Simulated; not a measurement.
# Li started in the widest void in zincblende ZnS, 65 atoms, charge +1, part 2 of 2

PAW. The steps go on from the part before.

### Step 4. Elastic band between the two sites

The input, in.yaml:

```yaml
crystal:
  lattice:
    - [10.712536, 0.000000, 0.000000]
    - [0.000000, 10.712536, 0.000000]
    - [0.000000, 0.000000, 10.712536]
  atoms:
    - { symbol: Zn, position: [0.000138, 0.999457, 0.000194] }
    - { symbol: Zn, position: [0.000090, 0.999613, 0.499422] }
    - { symbol: Zn, position: [0.000017, 0.499646, 0.000661] }
    - { symbol: Zn, position: [0.999995, 0.499476, 0.499166] }
    - { symbol: Zn, position: [0.500031, 0.999702, 0.000498] }
    - { symbol: Zn, position: [0.500132, 0.999550, 0.499024] }
    - { symbol: Zn, position: [0.500095, 0.499493, 0.008434] }
    - { symbol: Zn, position: [0.500053, 0.499558, 0.491394] }
    - { symbol: Zn, position: [0.249304, 0.248735, 0.000388] }
    - { symbol: Zn, position: [0.246982, 0.246494, 0.496770] }
    - { symbol: Zn, position: [0.246830, 0.752902, 0.003123] }
    - { symbol: Zn, position: [0.249254, 0.750119, 0.498946] }
    - { symbol: Zn, position: [0.753588, 0.246102, 0.003310] }
    - { symbol: Zn, position: [0.750793, 0.248670, 0.499025] }
    - { symbol: Zn, position: [0.750715, 0.750258, 0.000409] }
    - { symbol: Zn, position: [0.753412, 0.752887, 0.496612] }
    - { symbol: Zn, position: [0.249592, 0.999618, 0.249835] }
    - { symbol: Zn, position: [0.249384, 0.999586, 0.749758] }
    - { symbol: Zn, position: [0.249378, 0.499355, 0.249741] }
    - { symbol: Zn, position: [0.241504, 0.499492, 0.749881] }
    - { symbol: Zn, position: [0.750543, 0.999371, 0.249709] }
    - { symbol: Zn, position: [0.750780, 0.999533, 0.749956] }
    - { symbol: Zn, position: [0.750575, 0.499551, 0.249971] }
    - { symbol: Zn, position: [0.758428, 0.499409, 0.749862] }
    - { symbol: Zn, position: [0.000195, 0.249283, 0.249911] }
    - { symbol: Zn, position: [0.000039, 0.248827, 0.749755] }
    - { symbol: Zn, position: [0.000017, 0.749793, 0.249842] }
    - { symbol: Zn, position: [0.000084, 0.750307, 0.749824] }
    - { symbol: Zn, position: [0.499963, 0.248704, 0.249845] }
    - { symbol: Zn, position: [0.500176, 0.241273, 0.749735] }
    - { symbol: Zn, position: [0.499990, 0.750391, 0.249856] }
    - { symbol: Zn, position: [0.500038, 0.758120, 0.749546] }
    - { symbol: S, position: [0.124639, 0.124216, 0.124778] }
    - { symbol: S, position: [0.124602, 0.124143, 0.624884] }
    - { symbol: S, position: [0.124744, 0.624083, 0.124802] }
    - { symbol: S, position: [0.123616, 0.625357, 0.623505] }
    - { symbol: S, position: [0.624620, 0.124049, 0.124814] }
    - { symbol: S, position: [0.625909, 0.123086, 0.623533] }
    - { symbol: S, position: [0.625935, 0.625545, 0.125913] }
    - { symbol: S, position: [0.625215, 0.624621, 0.624046] }
    - { symbol: S, position: [0.373707, 0.373081, 0.125718] }
    - { symbol: S, position: [0.374336, 0.373850, 0.624135] }
    - { symbol: S, position: [0.375167, 0.874681, 0.124816] }
    - { symbol: S, position: [0.373657, 0.875479, 0.623292] }
    - { symbol: S, position: [0.875047, 0.374757, 0.124956] }
    - { symbol: S, position: [0.875929, 0.373134, 0.623444] }
    - { symbol: S, position: [0.875067, 0.874407, 0.124676] }
    - { symbol: S, position: [0.875084, 0.874608, 0.624976] }
    - { symbol: S, position: [0.375029, 0.124109, 0.374432] }
    - { symbol: S, position: [0.373748, 0.123175, 0.875523] }
    - { symbol: S, position: [0.373740, 0.625321, 0.373311] }
    - { symbol: S, position: [0.374343, 0.624658, 0.874955] }
    - { symbol: S, position: [0.875017, 0.124102, 0.374302] }
    - { symbol: S, position: [0.875063, 0.124082, 0.874402] }
    - { symbol: S, position: [0.874982, 0.624047, 0.374474] }
    - { symbol: S, position: [0.876075, 0.625511, 0.875670] }
    - { symbol: S, position: [0.124676, 0.374613, 0.374484] }
    - { symbol: S, position: [0.123532, 0.373246, 0.875724] }
    - { symbol: S, position: [0.124572, 0.874457, 0.374351] }
    - { symbol: S, position: [0.124752, 0.874524, 0.874313] }
    - { symbol: S, position: [0.625778, 0.373112, 0.373426] }
    - { symbol: S, position: [0.625245, 0.373741, 0.875031] }
    - { symbol: S, position: [0.624660, 0.874479, 0.374431] }
    - { symbol: S, position: [0.625907, 0.875541, 0.875747] }
    - { symbol: Li, position: [0.499999, 0.500050, 0.750312] }
  symmetry: { detect: false }
kpoints:
  mp_grid: { grid: [1, 1, 1], shift: [0.25, 0.25, 0.25] }
hamiltonian:
  xc: pbesol
total_charge: 1
scf:
  occupations: { method: fermi_dirac, width: 0.01 }
neb:
  images: 5
  f_tol: 0.06
  max_iterations: 90
  relax_end_points: true
  final_atoms:
    - { symbol: Zn, position: [0.000138, 0.999457, 0.000194] }
    - { symbol: Zn, position: [0.000090, 0.999613, 0.499422] }
    - { symbol: Zn, position: [0.000017, 0.499646, 0.000661] }
    - { symbol: Zn, position: [0.999995, 0.499476, 0.499166] }
    - { symbol: Zn, position: [0.500031, 0.999702, 0.000498] }
    - { symbol: Zn, position: [0.500132, 0.999550, 0.499024] }
    - { symbol: Zn, position: [0.500095, 0.499493, 0.008434] }
    - { symbol: Zn, position: [0.500053, 0.499558, 0.491394] }
    - { symbol: Zn, position: [0.249304, 0.248735, 0.000388] }
    - { symbol: Zn, position: [0.246982, 0.246494, 0.496770] }
    - { symbol: Zn, position: [0.246830, 0.752902, 0.003123] }
    - { symbol: Zn, position: [0.249254, 0.750119, 0.498946] }
    - { symbol: Zn, position: [0.753588, 0.246102, 0.003310] }
    - { symbol: Zn, position: [0.750793, 0.248670, 0.499025] }
    - { symbol: Zn, position: [0.750715, 0.750258, 0.000409] }
    - { symbol: Zn, position: [0.753412, 0.752887, 0.496612] }
    - { symbol: Zn, position: [0.249592, 0.999618, 0.249835] }
    - { symbol: Zn, position: [0.249384, 0.999586, 0.749758] }
    - { symbol: Zn, position: [0.249378, 0.499355, 0.249741] }
    - { symbol: Zn, position: [0.241504, 0.499492, 0.749881] }
    - { symbol: Zn, position: [0.750543, 0.999371, 0.249709] }
    - { symbol: Zn, position: [0.750780, 0.999533, 0.749956] }
    - { symbol: Zn, position: [0.750575, 0.499551, 0.249971] }
    - { symbol: Zn, position: [0.758428, 0.499409, 0.749862] }
    - { symbol: Zn, position: [0.000195, 0.249283, 0.249911] }
    - { symbol: Zn, position: [0.000039, 0.248827, 0.749755] }
    - { symbol: Zn, position: [0.000017, 0.749793, 0.249842] }
    - { symbol: Zn, position: [0.000084, 0.750307, 0.749824] }
    - { symbol: Zn, position: [0.499963, 0.248704, 0.249845] }
    - { symbol: Zn, position: [0.500176, 0.241273, 0.749735] }
    - { symbol: Zn, position: [0.499990, 0.750391, 0.249856] }
    - { symbol: Zn, position: [0.500038, 0.758120, 0.749546] }
    - { symbol: S, position: [0.124639, 0.124216, 0.124778] }
    - { symbol: S, position: [0.124602, 0.124143, 0.624884] }
    - { symbol: S, position: [0.124744, 0.624083, 0.124802] }
    - { symbol: S, position: [0.123616, 0.625357, 0.623505] }
    - { symbol: S, position: [0.624620, 0.124049, 0.124814] }
    - { symbol: S, position: [0.625909, 0.123086, 0.623533] }
    - { symbol: S, position: [0.625935, 0.625545, 0.125913] }
    - { symbol: S, position: [0.625215, 0.624621, 0.624046] }
    - { symbol: S, position: [0.373707, 0.373081, 0.125718] }
    - { symbol: S, position: [0.374336, 0.373850, 0.624135] }
    - { symbol: S, position: [0.375167, 0.874681, 0.124816] }
    - { symbol: S, position: [0.373657, 0.875479, 0.623292] }
    - { symbol: S, position: [0.875047, 0.374757, 0.124956] }
    - { symbol: S, position: [0.875929, 0.373134, 0.623444] }
    - { symbol: S, position: [0.875067, 0.874407, 0.124676] }
    - { symbol: S, position: [0.875084, 0.874608, 0.624976] }
    - { symbol: S, position: [0.375029, 0.124109, 0.374432] }
    - { symbol: S, position: [0.373748, 0.123175, 0.875523] }
    - { symbol: S, position: [0.373740, 0.625321, 0.373311] }
    - { symbol: S, position: [0.374343, 0.624658, 0.874955] }
    - { symbol: S, position: [0.875017, 0.124102, 0.374302] }
    - { symbol: S, position: [0.875063, 0.124082, 0.874402] }
    - { symbol: S, position: [0.874982, 0.624047, 0.374474] }
    - { symbol: S, position: [0.876075, 0.625511, 0.875670] }
    - { symbol: S, position: [0.124676, 0.374613, 0.374484] }
    - { symbol: S, position: [0.123532, 0.373246, 0.875724] }
    - { symbol: S, position: [0.124572, 0.874457, 0.374351] }
    - { symbol: S, position: [0.124752, 0.874524, 0.874313] }
    - { symbol: S, position: [0.625778, 0.373112, 0.373426] }
    - { symbol: S, position: [0.625245, 0.373741, 0.875031] }
    - { symbol: S, position: [0.624660, 0.874479, 0.374431] }
    - { symbol: S, position: [0.625907, 0.875541, 0.875747] }
    - { symbol: Li, position: [0.624999, 0.375050, 0.625312] }
```

Launch:

```console
dft run in.yaml --threads 8 --pin off --max-ram 118750MiB --runs-dir r --events-out ev --progress --plain --backend cuda --devices 0,
```

Only the run's report was kept, not its log:

```tsv
item	value
plane waves	23871
k points	1
bands	354
electrons	578
SCF iterations of the last step	6
free energy (eV)	-133568.5639
E at zero smearing (eV)	-133568.5639
Fermi energy (eV)	7.461
largest force (eV/Å)	0.028 on atom 33
```

Run time: 35 s. Hardware: 1 × NVIDIA GB300 Max-Q with 8 threads of Arm Neoverse-V2, shared host; peak host memory 2.8 GiB.

Images of the final band:

```tsv
image	path (Å)	energy (eV)	Li65: x	y	z (Å)
0	0.00	0.000	5.358	5.357	8.037
1	0.43	0.148	5.564	5.149	7.830
2	0.87	0.439	5.805	4.905	7.586
3	1.30	0.568	6.051	4.659	7.340
4	1.70	0.479	6.276	4.434	7.115
5	2.09	0.309	6.496	4.213	6.894
6	2.49	0.227	6.690	4.017	6.699
```

At the highest image the nearest atoms to Li65 are S40 at 2.25 Å, S62 at 2.25 Å, S42 at 2.25 Å, Zn8 at 2.44 Å, Zn30 at 2.44 Å.

The barrier read from these images is 0.57 eV, at the single k point (¼, ¼, ¼) in a cell of 65 atoms.

### Step 5. Single point with HSE06

The input, in.yaml:

```yaml
crystal:
  lattice:
    - [10.712536, 0.000000, 0.000000]
    - [0.000000, 10.712536, 0.000000]
    - [0.000000, 0.000000, 10.712536]
  atoms:
    - { symbol: Zn, position: [0.000522, 0.999117, 0.000490] }
    - { symbol: Zn, position: [0.998887, 0.000690, 0.499708] }
    - { symbol: Zn, position: [0.002536, 0.498457, 0.002260] }
    - { symbol: Zn, position: [0.000952, 0.499755, 0.499395] }
    - { symbol: Zn, position: [0.501002, 0.997179, 0.002169] }
    - { symbol: Zn, position: [0.499747, 0.998628, 0.499363] }
    - { symbol: Zn, position: [0.500069, 0.499547, 0.000904] }
    - { symbol: Zn, position: [0.492601, 0.507382, 0.481777] }
    - { symbol: Zn, position: [0.246858, 0.250790, 0.002954] }
    - { symbol: Zn, position: [0.248468, 0.245217, 0.495500] }
    - { symbol: Zn, position: [0.250995, 0.748631, 0.998915] }
    - { symbol: Zn, position: [0.246859, 0.752671, 0.501074] }
    - { symbol: Zn, position: [0.754535, 0.245037, 0.001645] }
    - { symbol: Zn, position: [0.748830, 0.250719, 0.501004] }
    - { symbol: Zn, position: [0.748730, 0.752914, 0.003198] }
    - { symbol: Zn, position: [0.754536, 0.751360, 0.495322] }
    - { symbol: Zn, position: [0.249238, 0.999042, 0.249326] }
    - { symbol: Zn, position: [0.247685, 0.997179, 0.748641] }
    - { symbol: Zn, position: [0.247685, 0.498357, 0.247465] }
    - { symbol: Zn, position: [0.249062, 0.499524, 0.749808] }
    - { symbol: Zn, position: [0.750039, 0.000709, 0.250994] }
    - { symbol: Zn, position: [0.750432, 0.998659, 0.750022] }
    - { symbol: Zn, position: [0.750434, 0.499738, 0.248941] }
    - { symbol: Zn, position: [0.768437, 0.507323, 0.757623] }
    - { symbol: Zn, position: [0.998887, 0.249424, 0.250973] }
    - { symbol: Zn, position: [0.000952, 0.249111, 0.750037] }
    - { symbol: Zn, position: [0.000523, 0.750208, 0.249400] }
    - { symbol: Zn, position: [0.002536, 0.751977, 0.748738] }
    - { symbol: Zn, position: [0.499748, 0.249081, 0.248912] }
    - { symbol: Zn, position: [0.492591, 0.231494, 0.757657] }
    - { symbol: Zn, position: [0.501001, 0.751885, 0.247463] }
    - { symbol: Zn, position: [0.500070, 0.750619, 0.749831] }
    - { symbol: S, position: [0.123329, 0.124412, 0.126033] }
    - { symbol: S, position: [0.124849, 0.124315, 0.624395] }
    - { symbol: S, position: [0.125244, 0.625348, 0.124345] }
    - { symbol: S, position: [0.124844, 0.624101, 0.624747] }
    - { symbol: S, position: [0.624966, 0.124312, 0.124532] }
    - { symbol: S, position: [0.623745, 0.123956, 0.625528] }
    - { symbol: S, position: [0.624704, 0.624176, 0.124613] }
    - { symbol: S, position: [0.626817, 0.625150, 0.622265] }
    - { symbol: S, position: [0.374978, 0.374435, 0.124526] }
    - { symbol: S, position: [0.373982, 0.372173, 0.622454] }
    - { symbol: S, position: [0.373789, 0.873973, 0.124256] }
    - { symbol: S, position: [0.374979, 0.874242, 0.624719] }
    - { symbol: S, position: [0.874868, 0.374175, 0.124534] }
    - { symbol: S, position: [0.875038, 0.375342, 0.625626] }
    - { symbol: S, position: [0.874837, 0.875924, 0.126207] }
    - { symbol: S, position: [0.874867, 0.874251, 0.624457] }
    - { symbol: S, position: [0.375871, 0.122871, 0.373153] }
    - { symbol: S, position: [0.368138, 0.118520, 0.881105] }
    - { symbol: S, position: [0.368138, 0.630822, 0.368805] }
    - { symbol: S, position: [0.376264, 0.622932, 0.873216] }
    - { symbol: S, position: [0.872784, 0.126289, 0.376573] }
    - { symbol: S, position: [0.876187, 0.122932, 0.873399] }
    - { symbol: S, position: [0.876188, 0.623116, 0.373214] }
    - { symbol: S, position: [0.880828, 0.631316, 0.881599] }
    - { symbol: S, position: [0.124847, 0.374112, 0.374599] }
    - { symbol: S, position: [0.124843, 0.374463, 0.874385] }
    - { symbol: S, position: [0.123329, 0.875750, 0.374697] }
    - { symbol: S, position: [0.125243, 0.874060, 0.875632] }
    - { symbol: S, position: [0.623746, 0.375245, 0.374240] }
    - { symbol: S, position: [0.626815, 0.371979, 0.875433] }
    - { symbol: S, position: [0.624966, 0.874246, 0.374596] }
    - { symbol: S, position: [0.624703, 0.874330, 0.874460] }
    - { symbol: Li, position: [0.564837, 0.434946, 0.685227] }
  symmetry: { detect: false }
kpoints:
  mp_grid: { grid: [1, 1, 1], shift: [0.25, 0.25, 0.25] }
hamiltonian:
  xc: hse06
total_charge: 1
scf:
  occupations: { method: fermi_dirac, width: 0.01 }
output:
  forces: true
  eigenvalues: true
  populations: true
  charged_corrections: { epsilon: 8.3 }
  eigenstates: { kpoints: [[0.25, 0.25, 0.25]], e_range: [-6.0, 6.0], localisation: true }
```

Launch:

```console
dft run in.yaml --threads 8 --pin off --max-ram 118750MiB --runs-dir r --events-out ev --progress --plain --backend cuda --devices 0,
```

Only the run's report was kept, not its log:

```tsv
item	value
plane waves	23871
k points	1
bands	354
electrons	578
SCF iterations	18
outer exchange loops	2
free energy (eV)	-135360.6249
E at zero smearing (eV)	-135360.6249
Fermi energy (eV)	7.489
largest force (eV/Å)	0.179 on atom 42
monopole term (eV)	0.230
```

Run time: 32 s. Hardware: 1 × NVIDIA GB300 Max-Q with 8 threads of Arm Neoverse-V2, shared host; peak host memory 4.3 GiB.

At the single k point (¼, ¼, ¼) the filled levels end at 5.286 eV and the empty ones begin at 9.686 eV, a spacing of 4.40 eV.

Frontier states and how far they spread:

```tsv
level (eV)	spin	filling	atoms sharing it	main element	its share	largest atom
-0.41	both	2.00	41.8	S	0.77	–
-0.41	both	2.00	38.5	S	0.77	–
-0.38	both	2.00	41.7	S	0.77	–
0.00	both	2.00	47.2	S	0.78	–
0.00	both	2.00	47.8	S	0.78	–
4.40	both	0.00	61.5	Zn	0.52	–
4.78	both	0.00	44.8	Zn	0.52	–
4.85	both	0.00	50.6	Zn	0.54	–
```

### Step 6. Outcome

What follows sums up all 2 parts.

```
                   level         time  top filled to lowest empty (eV)
      PBEsol, relaxation  5.5 s (GPU)                             3.07
                   HSE06   33 s (GPU)                             4.44
HSE06, at the band's top   32 s (GPU)                             4.40
```

| quantity | value |
| --- | --- |
| relaxation | 4 recorded steps, 0.52 eV gained |
| largest shift | 0.11 Å (Zn30) |
| barrier forwards, backwards | 0.57, 0.34 eV |
| jump | Li by 2.32 Å |
| band iterations | 4 |
| top less start by HSE06 | 0.62 eV |

**In words.** The relaxation lowers the energy by 0.52 eV; the largest shift is 0.11 Å (Zn30). The PBEsol barrier is 0.57 eV forwards and 0.34 eV back, about 22 times kT at 300 K, without charge corrections. The cell's size and k points aren't converged for it. The top is a first-order saddle. On the same two geometries HSE06 gives 0.62 eV. At the same k points, PBEsol gives a spacing 1.37 eV smaller than the 4.44 eV of HSE06. In a defect cell this spacing can involve defect levels, so it need not be the gap.
